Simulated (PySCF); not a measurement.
**doublet [TiOF2]+ at 5 levels**

We compute a comparison of 5 runs (U-r2SCAN/cc-pVDZ, UB3LYP/cc-pVDZ, UBLYP/cc-pVDZ, UM06-2X/cc-pVDZ, UPBE0/cc-pVDZ) of doublet [TiOF2]+. 

The results are computed with PySCF 2.14.0.

1 further run of the same task is left out (it didn't finish). Runs told in other sessions of the task aren't counted.

## 1. The system as given

The species is [TiOF2]+ (4 atoms), meant as a doublet with charge +1. SMILES of the parent species: `[O]=[Ti]([F])[F]`. Geometry: a GFN2-xTB relaxation, a rough one for these elements and not checked as a minimum. That shape belongs to the parent species and isn't relaxed for this state.

Bond lengths: O1–Ti2 1.596 Å, Ti2–F3 1.722 Å, Ti2–F4 1.721 Å. Angles: O1–Ti2–F3 111.7°, O1–Ti2–F4 111.8°, F3–Ti2–F4 113.6°.

## 2. A single-point energy at U-r2SCAN/cc-pVDZ (run 1)

Input file calc.py:

```python
from pyscf import gto, dft

system = gto.M(
    atom='''
O      0.126060     0.507440     1.465250
Ti    -0.303530    -0.166110     0.083020
F      0.833410    -1.354510    -0.428040
F     -0.655940     1.013190    -1.120230
''',
    charge=1,
    spin=1,
    verbose=3,
    max_memory=1860,
    basis='cc-pvdz',
)

mf = dft.UKS(system)
mf.xc = 'r2scan'
mf.grids.level = 5
mf.conv_tol = 1e-10
mf.kernel()
if not mf.converged:
    mf = mf.newton().run(mf.mo_coeff, mf.mo_occ)

e_final = mf.e_tot
print('E(%s) = %.9f' % ('R2SCAN', e_final))
```

Launch:

```console
$ OMP_NUM_THREADS=1 python calc.py
```

Log:

```text
WARN: HOMO -0.475728118795832 >= LUMO -0.475728118795831

converged SCF energy = -1124.02680630538  <S^2> = 0.75996947  2S+1 = 2.0099447
E(R2SCAN) = -1124.026806305
```

Wall time 77 s (1 thread of Arm Neoverse V1, shared host); peak memory 0.48 GiB.

## 3. A single-point energy at UB3LYP/cc-pVDZ (run 2)

Input file input.py:

```python
from pyscf import gto, dft

mol = gto.Mole()
mol.atom = '''
O      0.238219     0.958923     2.768921
Ti    -0.573589    -0.313902     0.156885
F      1.574917    -2.559653    -0.808878
F     -1.239547     1.914652    -2.116928
'''
mol.spin = 1
mol.basis = 'cc-pvdz'
mol.max_memory = 1860
mol.unit = 'bohr'
mol.verbose = 4
mol.charge = 1
mol.build()

mf = dft.UKS(mol, xc='b3lyp')
mf.grids.level = 5
mf.conv_tol = 1e-10
mf.kernel()
if not mf.converged:
    mf = mf.newton().run(mf.mo_coeff, mf.mo_occ)

etot = mf.e_tot
print('E = %.10f Eh' % etot)
```

Launch:

```console
$ OMP_NUM_THREADS=1 python input.py
```

Log:

```text
PySCF version 2.14.0

[... 170 lines left out ...]
converged SCF energy = -1124.15011842788  <S^2> = 0.75876133  2S+1 = 2.0087422
E = -1124.1501184279 Eh
```

It took 57 s on 1 thread of Arm Neoverse V1, shared host; peak memory 0.44 GiB.

Run 3 isn't shown in full; the table further down has it.

## 4. The energy at UM06-2X/cc-pVDZ (run 4)

Input file calc.py:

```python
from pyscf import gto, dft

mol = gto.M(
    atom='O 0.126060 0.507440 1.465250; Ti -0.303530 -0.166110 0.083020; F 0.833410 -1.354510 -0.428040; F -0.655940 1.013190 -1.120230',
    verbose=3,
    basis='cc-pvdz',
    spin=1,
    charge=1,
    max_memory=1860,
)

mf = dft.UKS(mol, xc='m06-2x')
mf.grids.level = 5
mf.conv_tol = 1e-10
mf.kernel()
if not mf.converged:
    mf = mf.newton().run(mf.mo_coeff, mf.mo_occ)

e_final = mf.e_tot
print(f'total energy: {e_final:.8f} hartree')
```

Launch:

```console
$ OMP_NUM_THREADS=1 python calc.py
```

Log:

```text
WARN: HOMO -0.496833549720135 >= LUMO -0.496833549720134

SCF not converged.
SCF energy = -1123.9569675911 after 50 cycles  <S^2> = 0.75996598  2S+1 = 2.0099413
converged SCF energy = -1123.95696757239  <S^2> = 0.75995683  2S+1 = 2.0099322
total energy: -1123.95696757 hartree
```

Wall time 5 min (1 thread of Arm Neoverse V1, shared host); peak memory 0.74 GiB.

## 5. A single-point energy at UPBE0/cc-pVDZ (run 5)

Input file job.py:

```python
from pyscf import gto, dft

molecule = gto.M(
    atom='''
O      0.126060     0.507440     1.465250
Ti    -0.303530    -0.166110     0.083020
F      0.833410    -1.354510    -0.428040
F     -0.655940     1.013190    -1.120230
''',
    verbose=3,
    basis='cc-pvdz',
    max_memory=1860,
    spin=1,
    charge=1,
)

myscf = dft.UKS(molecule)
myscf.xc = 'pbe0'
myscf.grids.level = 5
myscf.conv_tol = 1e-10
myscf.kernel()
if not myscf.converged:
    myscf = myscf.newton().run(myscf.mo_coeff, myscf.mo_occ)

etot = myscf.e_tot
print(f'total energy: {etot:.8f} hartree')
```

Launch:

```console
$ OMP_NUM_THREADS=1 python job.py
```

Log:

```text
WARN: HOMO -0.487632505088955 >= LUMO -0.487632505088956

converged SCF energy = -1123.66298264255  <S^2> = 0.75872419  2S+1 = 2.0087052
total energy: -1123.66298264 hartree
```

Run time: 67 s. Hardware: 1 thread of Arm Neoverse V1, shared host; peak memory 0.44 GiB.

## 6. Overview of the runs

```csv
run,level,energy (Eh),HOMO energy (eV),LUMO energy (eV),⟨S²⟩,wall time
1,U-r2SCAN/cc-pVDZ,-1124.026806,-16.89,-15.32,0.760,77 s
2,UB3LYP/cc-pVDZ,-1124.150118,-17.74,-15.25,0.759,57 s
3,UBLYP/cc-pVDZ,-1124.194689,-16.26,-15.60,0.757,32 s
4,UM06-2X/cc-pVDZ,-1123.956968,-19.98,-13.64,0.760,5 min
5,UPBE0/cc-pVDZ,-1123.662983,-18.07,-14.84,0.759,67 s
```

## 7. Results

```
                                 quantity           value
                      run 5: total energy  -1123.66298 Eh
run 5: HOMO energy (highest over α and β)       -18.07 eV
 run 5: LUMO energy (lowest over α and β)       -14.84 eV
                              run 5: ⟨S²⟩           0.759
```

**Reading.** Totals of different functionals can't be ranked against each other. All runs together took 8.9 min, the longest 5 min.
